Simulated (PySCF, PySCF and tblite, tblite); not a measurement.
# neo-PeOEt (C7H16O): conformers and averaged spectra

Aim: find the conformers of neo-PeOEt (C7H16O) (`CCOCC(C)(C)C`), weigh them, and average their properties.

Programs: PySCF 2.14.0 with density-fitted response routines of our own, and tblite 0.8.0. All values are computed, except where a source is named. Atoms count from 0 throughout.

## 1. The molecule as given

24 atoms, charge 0, multiplicity 1; geometry from: MMFF94s geometry.

Bonds of the start (Å): C0–C1 1.53, C0–H10 1.10, C0–H8 1.09, C0–H9 1.10, C1–H11 1.10, C1–H12 1.08, C1–O2 1.41, C3–C4 1.55, C3–H13 1.11, C3–H14 1.10, C4–C5 1.54, C4–C6 1.55, C4–C7 1.53, C5–H15 1.10, C5–H16 1.09, C5–H17 1.09, C6–H18 1.10, C6–H19 1.10, C6–H20 1.09, C7–H21 1.09, C7–H22 1.09, C7–H23 1.08, O2–C3 1.42.

## 2. GFN2-xTB relaxation, conformer 1

What the job is given:

```
{"job": {"xc": "GFN2-xTB", "basis": "xTB", "kind": "relax"}, "charge": 0, "multiplicity": 1}
C      3.166500     0.023400    -0.591400
C      2.133600     1.151200    -0.702200
O      0.818600     0.632600    -0.759900
C      0.267100     0.290100     0.501000
C     -1.181200    -0.234000     0.358200
C     -1.210600    -1.478300    -0.554300
C     -2.066700     0.859300    -0.280400
C     -1.728700    -0.595600     1.740300
H      4.179800     0.420500    -0.656300
H      3.060100    -0.514200     0.361000
H      3.006400    -0.705900    -1.394100
H      2.235900     1.853000     0.138200
H      2.310100     1.702300    -1.610000
H      0.892300    -0.495000     0.968000
H      0.278700     1.173400     1.163800
H     -0.571300    -2.270100    -0.133100
H     -0.850500    -1.247000    -1.559900
H     -2.222600    -1.884900    -0.640800
H     -3.107700     0.522400    -0.351500
H     -2.054800     1.770100     0.336500
H     -1.731900     1.128600    -1.279500
H     -1.131600    -1.379800     2.210600
H     -2.757500    -0.963500     1.678500
H     -1.745700     0.261400     2.403200
```

On the command line:

```
OMP_NUM_THREADS=1 python ens_run.py task.json out
```

The driver reads the study from task.json and runs its stages one after another.

Log:

```text
step      E/eV     max force
  0    -740.59998    0.839
  1    -740.62930    0.252
  2    -740.63845    0.237
  3    -740.64626    0.217
  4    -740.65288    0.183
  5    -740.65767    0.130
  6    -740.66007    0.122
  7    -740.66147    0.080
  8    -740.66247    0.074
  9    -740.66325    0.061
 10    -740.66380    0.054
 11    -740.66425    0.056
 12    -740.66472    0.046
 13    -740.66525    0.053
 14    -740.66577    0.046
 15    -740.66621    0.041
 16    -740.66654    0.038
 17    -740.66654    0.038
 18    -740.66669    0.030
 19    -740.66705    0.034
 20    -740.66717    0.036
 21    -740.66746    0.027
 22    -740.66763    0.030
 23    -740.66782    0.029
 24    -740.66799    0.031
 25    -740.66817    0.036
 26    -740.66836    0.034
 27    -740.66859    0.031
 28    -740.66887    0.037
 29    -740.66916    0.035
 30    -740.66941    0.038
 31    -740.66966    0.042
 32    -740.66996    0.049
 33    -740.67032    0.053
 34    -740.67069    0.044
 35    -740.67095    0.035
 36    -740.67108    0.028
 37    -740.67116    0.021
 38    -740.67122    0.018
 39    -740.67126    0.015
 40    -740.67129    0.017
 41    -740.67133    0.015
 42    -740.67138    0.022
 43    -740.67145    0.022
 44    -740.67153    0.019
 45    -740.67160    0.017
 46    -740.67165    0.017
 47    -740.67170    0.021
 48    -740.67174    0.017
 49    -740.67177    0.011
 50    -740.67180    0.011
 51    -740.67182    0.015
 52    -740.67184    0.012
 53    -740.67186    0.010
 54    -740.67189    0.011
 55    -740.67192    0.018
 56    -740.67197    0.025
 57    -740.67203    0.023
 58    -740.67208    0.013
 59    -740.67212    0.015
 60    -740.67216    0.014
 61    -740.67220    0.016
 62    -740.67224    0.012
 63    -740.67227    0.010
 64    -740.67230    0.018
 65    -740.67235    0.022
 66    -740.67241    0.020
 67    -740.67247    0.017
 68    -740.67251    0.015
 69    -740.67254    0.014
 70    -740.67257    0.016
 71    -740.67260    0.014
 72    -740.67264    0.016
 73    -740.67268    0.014
 74    -740.67272    0.018
 75    -740.67277    0.020
 76    -740.67283    0.021
 77    -740.67287    0.019
 78    -740.67293    0.019
 79    -740.67301    0.026
 80    -740.67312    0.029
 81    -740.67324    0.031
 82    -740.67334    0.030
 83    -740.67344    0.029
 84    -740.67355    0.028
 85    -740.67370    0.033
 86    -740.67386    0.029
 87    -740.67400    0.037
 88    -740.67414    0.037
 89    -740.67429    0.023
 90    -740.67443    0.017
 91    -740.67446    0.017
 92    -740.67450    0.013
 93    -740.67453    0.012
 94    -740.67458    0.013
 95    -740.67461    0.016
 96    -740.67464    0.015
 97    -740.67468    0.014
 98    -740.67472    0.014
 99    -740.67478    0.015
100    -740.67484    0.016
101    -740.67488    0.016
102    -740.67492    0.017
103    -740.67497    0.019
104    -740.67504    0.021
105    -740.67513    0.022
106    -740.67522    0.020
107    -740.67530    0.020
108    -740.67538    0.022
109    -740.67547    0.023
110    -740.67556    0.023
111    -740.67565    0.022
112    -740.67574    0.021
113    -740.67580    0.015
114    -740.67584    0.011
115    -740.67587    0.010
116    -740.67589    0.010
117    -740.67593    0.012
118    -740.67596    0.012
119    -740.67599    0.011
120    -740.67603    0.012
121    -740.67607    0.015
122    -740.67611    0.016
123    -740.67614    0.011
124    -740.67615    0.007
125    -740.67616    0.005
126    -740.67616    0.004
```

Hardware: 1 thread of Arm Neoverse V2, shared host.

The energy fell by 0.076 eV, and the atoms moved 0.21 Å (root mean square).

## 3. GFN2-xTB relaxation, conformer 2

What the job is given:

```
{"job": {"xc": "GFN2-xTB", "basis": "xTB", "kind": "relax"}, "charge": 0, "multiplicity": 1}
C      3.521900    -0.026000     0.466100
C      2.223600    -0.695700     0.890800
O      1.144200    -0.030600     0.285700
C     -0.119600    -0.600100     0.633600
C     -1.279100     0.144900    -0.037700
C     -1.287300     1.622300     0.383400
C     -2.608600    -0.500300     0.359600
C     -1.121400     0.079200    -1.569900
H      3.513600     1.030000     0.756500
H      4.378100    -0.510100     0.923700
H      3.614300    -0.057100    -0.624300
H      2.235000    -1.754400     0.593200
H      2.123300    -0.645000     2.000100
H     -0.120300    -1.663200     0.337400
H     -0.237600    -0.553900     1.734300
H     -0.366000     2.136400     0.092800
H     -1.369100     1.718400     1.477600
H     -2.125600     2.156800    -0.062400
H     -2.644700    -1.553400     0.068300
H     -2.748400    -0.459700     1.454900
H     -3.462700     0.011400    -0.101100
H     -1.103500    -0.962700    -1.917400
H     -0.199900     0.568700    -1.899600
H     -1.971900     0.564100    -2.077400
```

Log:

```text
step      E/eV     max force
  0    -740.61361    0.774
  1    -740.64676    0.241
  2    -740.65294    0.177
  3    -740.65739    0.143
  4    -740.66132    0.145
  5    -740.66390    0.102
  6    -740.66563    0.086
  7    -740.66671    0.060
  8    -740.66746    0.063
  9    -740.66803    0.048
 10    -740.66847    0.049
 11    -740.66884    0.045
 12    -740.66924    0.050
 13    -740.66971    0.051
 14    -740.67024    0.065
 15    -740.67076    0.067
 16    -740.67117    0.043
 17    -740.67145    0.033
 18    -740.67145    0.033
 19    -740.67155    0.021
 20    -740.67173    0.021
 21    -740.67180    0.022
 22    -740.67202    0.022
 23    -740.67215    0.021
 24    -740.67229    0.019
 25    -740.67239    0.022
 26    -740.67250    0.022
 27    -740.67260    0.024
 28    -740.67272    0.024
 29    -740.67289    0.029
 30    -740.67312    0.037
 31    -740.67340    0.044
 32    -740.67370    0.041
 33    -740.67400    0.041
 34    -740.67431    0.033
 35    -740.67458    0.034
 36    -740.67478    0.035
 37    -740.67492    0.024
 38    -740.67503    0.028
 39    -740.67512    0.029
 40    -740.67519    0.017
 41    -740.67522    0.011
 42    -740.67524    0.010
 43    -740.67526    0.012
 44    -740.67528    0.011
 45    -740.67530    0.009
 46    -740.67531    0.008
 47    -740.67532    0.007
 48    -740.67533    0.006
 49    -740.67533    0.005
 50    -740.67534    0.005
 51    -740.67534    0.004
 52    -740.67534    0.004
 53    -740.67535    0.004
 54    -740.67535    0.007
 55    -740.67536    0.007
 56    -740.67536    0.005
 57    -740.67537    0.005
 58    -740.67537    0.005
 59    -740.67537    0.005
 60    -740.67537    0.005
 61    -740.67538    0.002
```

Gain 0.062 eV; displacement 0.06 Å root mean square.

## 4. DFT optimisation, start 1: PBE0-D3(BJ)/def2-SVP

What the job is given:

```
{"job": {"kind": "geom", "xc": "PBE0", "basis": "def2-SVP", "d3": "d3bj", "grid": 1, "maxiter": 40}, "charge": 0, "multiplicity": 1}
C      3.197940     0.137463    -0.446695
C      2.057869     1.087562    -0.812720
O      0.786208     0.487701    -0.817913
C      0.288198     0.148464     0.457527
C     -1.189263    -0.259990     0.345109
C     -1.307155    -1.461205    -0.593675
C     -1.997671     0.912205    -0.212482
C     -1.704195    -0.633764     1.736248
H      4.150756     0.629736    -0.621067
H      3.146192    -0.153315     0.599776
H      3.143851    -0.757208    -1.062144
H      2.063573     1.952351    -0.129750
H      2.196964     1.449885    -1.835208
H      0.862664    -0.685362     0.887279
H      0.384209     1.012185     1.135163
H     -0.766116    -2.314917    -0.191338
H     -0.885898    -1.210172    -1.562743
H     -2.349976    -1.741646    -0.722495
H     -3.040442     0.629721    -0.336703
H     -1.948842     1.765650     0.460638
H     -1.595455     1.208015    -1.177272
H     -1.131527    -1.461415     2.149550
H     -2.747812    -0.933390     1.679803
H     -1.625806     0.211212     2.417161
```

Log:

```text
step      E/eV     max force
  0     -9549.58177   0.8666
  1     -9549.63593   0.2031
  2     -9549.63526   0.1045
  3     -9549.63746   0.0766
  4     -9549.63518   0.2530
  5     -9549.63781   0.0073
```

It took 1.8 min on 1 thread of Arm Neoverse V2, shared host; peak memory 0.84 GiB.

The energy fell by 0.056 eV, and the atoms moved 0.07 Å (root mean square).

## 5. DFT optimisation, start 2: PBE0-D3(BJ)/def2-SVP

What the job is given:

```
{"job": {"kind": "geom", "xc": "PBE0", "basis": "def2-SVP", "d3": "d3bj", "grid": 1, "maxiter": 40}, "charge": 0, "multiplicity": 1}
C      3.478811     0.016348     0.432672
C      2.203986    -0.678493     0.883233
O      1.103425    -0.035220     0.289101
C     -0.074530    -0.135641     1.051682
C     -1.303838    -0.074170     0.132665
C     -1.301749     1.256641    -0.620639
C     -2.566547    -0.186904     0.988834
C     -1.244105    -1.232875    -0.863539
H      3.455470     1.060602     0.731509
H      4.343394    -0.465293     0.880800
H      3.562453    -0.031396    -0.649483
H      2.222437    -1.741165     0.588157
H      2.114068    -0.638540     1.981811
H     -0.075541    -1.084245     1.614230
H     -0.115337     0.686061     1.786154
H     -0.377606     1.357563    -1.182428
H     -1.377574     2.089640     0.075101
H     -2.141419     1.304263    -1.310047
H     -2.579010    -1.127492     1.535460
H     -2.619260     0.628015     1.707760
H     -3.450626    -0.145270     0.357285
H     -1.277758    -2.187145    -0.342087
H     -0.319199    -1.180570    -1.430685
H     -2.084148    -1.185344    -1.552460
```

Log:

```text
step      E/eV     max force
  0     -9549.54062   0.8522
  1     -9549.61498   0.2901
  2     -9549.63298   0.3822
  3     -9549.63190   0.3508
  4     -9549.64465   0.1807
  5     -9549.65121   0.1436
  6     -9549.65430   0.4245
  7     -9549.64380   0.6831
  8     -9549.66426   0.1754
  9     -9549.66872   0.1073
 10     -9549.67301   0.3149
 11     -9549.67557   0.2041
 12     -9549.66759   0.4768
 13     -9549.67203   0.3267
 14     -9549.67971   0.1250
 15     -9549.68230   0.0576
 16     -9549.68474   0.0543
 17     -9549.68690   0.0890
 18     -9549.68882   0.0709
 19     -9549.69073   0.1150
 20     -9549.69057   0.1114
 21     -9549.68925   0.1639
 22     -9549.69145   0.0791
 23     -9549.69111   0.1114
 24     -9549.69150   0.0314
 25     -9549.69138   0.0436
 26     -9549.69138   0.0198
```

It took 8.1 min on 1 thread of Arm Neoverse V2, shared host; peak memory 0.83 GiB.

Gain 0.151 eV; displacement 0.45 Å root mean square.

## 6. Shieldings, conformer 1: WP04/pcSseg-1 in chloroform

What the job is given:

```
{"job": {"xc": "WP04", "basis": "pcSseg-1", "solvent": "chloroform", "kind": "nmr", "pop": true}, "charge": 0, "multiplicity": 1}
C      3.170920     0.093717    -0.490349
C      2.065215     1.092543    -0.782560
O      0.779234     0.537627    -0.781133
C      0.271229     0.195750     0.475281
C     -1.186309    -0.247290     0.342567
C     -1.261618    -1.461487    -0.584870
C     -2.016017     0.900955    -0.233463
C     -1.699047    -0.618791     1.733277
H      4.156126     0.566966    -0.619868
H      3.122791    -0.292114     0.539249
H      3.105003    -0.761796    -1.179678
H      2.116352     1.937288    -0.064441
H      2.205851     1.517727    -1.788804
H      0.856347    -0.625513     0.937801
H      0.334279     1.065500     1.164387
H     -0.682427    -2.306399    -0.177886
H     -0.852713    -1.216735    -1.575464
H     -2.303983    -1.795454    -0.709187
H     -3.067832     0.599857    -0.359783
H     -1.993568     1.778114     0.433384
H     -1.621267     1.209194    -1.211886
H     -1.112492    -1.442228     2.171711
H     -2.749069    -0.946524     1.684451
H     -1.648739     0.238857     2.423314
```

Log:

```text
coarse grid: 18608 points
cycle   1  E = -360.1130472068  dE =  4.490e-01  |g| = 1.033e+00  |ddm| = 4.093e+00
cycle   2  E = -359.8479731522  dE =  2.651e-01  |g| = 1.521e+00  |ddm| = 2.349e+00
cycle   3  E = -360.3347264463  dE = -4.868e-01  |g| = 2.080e-01  |ddm| = 1.741e+00
cycle   4  E = -360.3422245652  dE = -7.498e-03  |g| = 6.163e-02  |ddm| = 1.781e-01
cycle   5  E = -360.3430761743  dE = -8.516e-04  |g| = 9.734e-03  |ddm| = 5.257e-02
cycle   6  E = -360.3430929449  dE = -1.677e-05  |g| = 4.599e-03  |ddm| = 1.148e-02
cycle   7  E = -360.3430976992  dE = -4.754e-06  |g| = 5.769e-04  |ddm| = 3.832e-03
final grid: 175616 points
cycle   8  E = -360.4343188426  dE = -1.033e-04  |g| = 1.263e-02  |ddm| = 4.922e-02
cycle   9  E = -360.4342852288  dE =  3.361e-05  |g| = 1.802e-02  |ddm| = 2.171e-02
cycle  10  E = -360.4343550604  dE = -6.983e-05  |g| = 1.972e-03  |ddm| = 1.296e-02
cycle  11  E = -360.4343557853  dE = -7.249e-07  |g| = 2.781e-04  |ddm| = 1.798e-03
cycle  12  E = -360.4343557998  dE = -1.457e-08  |g| = 7.962e-05  |ddm| = 3.149e-04
cycle  13  E = -360.4343558010  dE = -1.195e-09  |g| = 3.506e-05  |ddm| = 9.226e-05
cycle  14  E = -360.4343558013  dE = -2.813e-10  |g| = 2.479e-06  |ddm| = 2.604e-05
converged SCF energy = -360.4343558013

GIAO shielding tensors (ppm)
atom      isotropic    diamagn.    paramagn.     s11        s22        s33       span
  0 C      156.340     248.794     -92.454    138.848    159.353    170.820     31.972
  1 C      103.719     243.637    -139.918     71.733     85.810    153.615     81.883
  2 O      275.241     407.045    -131.804    243.829    271.526    310.368     66.540
  3 C       93.079     252.174    -159.095     62.672     88.352    128.214     65.542
  4 C      135.867     247.415    -111.549    132.105    133.952    141.544      9.439
  5 C      145.044     250.382    -105.339    126.757    137.227    171.146     44.389
  6 C      145.270     249.577    -104.307    126.526    137.684    171.601     45.075
  7 C      144.524     248.667    -104.143    127.652    131.959    173.961     46.309
  8 H       30.714      25.487       5.227     27.164     27.698     37.281     10.116
  9 H       29.991      32.015      -2.023     25.674     30.339     33.961      8.287
 10 H       30.531      30.770      -0.239     27.025     29.090     35.479      8.454
 11 H       28.343      30.953      -2.610     23.530     28.430     33.070      9.540
 12 H       27.893      29.514      -1.621     22.633     27.642     33.405     10.772
 13 H       28.328      37.254      -8.926     23.365     30.366     31.253      7.888
 14 H       28.990      36.163      -7.173     25.354     29.956     31.661      6.307
 15 H       30.882      33.214      -2.333     27.724     28.347     36.574      8.850
 16 H       30.123      33.916      -3.793     25.874     29.766     34.729      8.854
 17 H       30.863      31.379      -0.515     27.326     28.716     36.548      9.222
 18 H       30.863      30.864      -0.000     27.351     28.687     36.552      9.201
 19 H       30.892      32.229      -1.337     27.723     28.170     36.782      9.058
 20 H       30.100      33.284      -3.184     25.775     29.803     34.723      8.948
 21 H       30.790      31.740      -0.950     27.162     28.636     36.572      9.410
 22 H       30.649      29.873       0.776     27.300     28.217     36.430      9.130
 23 H       30.802      31.392      -0.590     27.253     28.459     36.694      9.441
```

Wall time 43 s (1 thread of Arm Neoverse V2, shared host); peak memory 1.2 GiB.

Key values: HOMO -8.39 eV, LUMO -0.01 eV; dipole 1.53 D.

## 7. Single-point energy, conformer 1: CAM-B3LYP/def2-SVPD in chloroform

The job, as its differences from that of step 6:

```diff
@@ -1,2 +1,2 @@
-{"job": {"xc": "WP04", "basis": "pcSseg-1", "solvent": "chloroform", "kind": "nmr", "pop": true}, "charge": 0, "multiplicity": 1}
+{"job": {"xc": "CAM-B3LYP", "basis": "def2-SVPD", "solvent": "chloroform", "kind": "sp"}, "charge": 0, "multiplicity": 1}
 C      3.170920     0.093717    -0.490349
```

Log:

```text
coarse grid: 18608 points
cycle   1  E = -351.0216853793  dE =  7.772e-01  |g| = 5.881e-01  |ddm| = 1.399e+01
cycle   2  E = -351.0091179268  dE =  1.257e-02  |g| = 6.846e-01  |ddm| = 2.545e+00
cycle   3  E = -351.0949858843  dE = -8.587e-02  |g| = 7.149e-02  |ddm| = 1.100e+00
cycle   4  E = -351.0958153669  dE = -8.295e-04  |g| = 3.110e-02  |ddm| = 2.081e-01
cycle   5  E = -351.0960452793  dE = -2.299e-04  |g| = 4.027e-03  |ddm| = 1.366e-01
cycle   6  E = -351.0960490178  dE = -3.738e-06  |g| = 1.048e-03  |ddm| = 1.561e-02
final grid: 175616 points
cycle   7  E = -351.1744276013  dE = -5.966e-05  |g| = 4.581e-03  |ddm| = 4.370e-01
cycle   8  E = -351.1744285057  dE = -9.044e-07  |g| = 4.423e-03  |ddm| = 6.375e-02
cycle   9  E = -351.1744331359  dE = -4.630e-06  |g| = 4.686e-04  |ddm| = 1.226e-02
cycle  10  E = -351.1744331650  dE = -2.914e-08  |g| = 2.922e-04  |ddm| = 1.736e-03
cycle  11  E = -351.1744331818  dE = -1.680e-08  |g| = 3.534e-05  |ddm| = 1.254e-03
cycle  12  E = -351.1744331821  dE = -2.825e-10  |g| = 1.141e-05  |ddm| = 1.330e-04
converged SCF energy = -351.1744331821
```

Run time: 39 s. Hardware: 1 thread of Arm Neoverse V2, shared host; peak memory 1.5 GiB.

Key values: HOMO -8.75 eV, LUMO 1.40 eV; dipole 1.52 D.

[end of part 1 of 3]
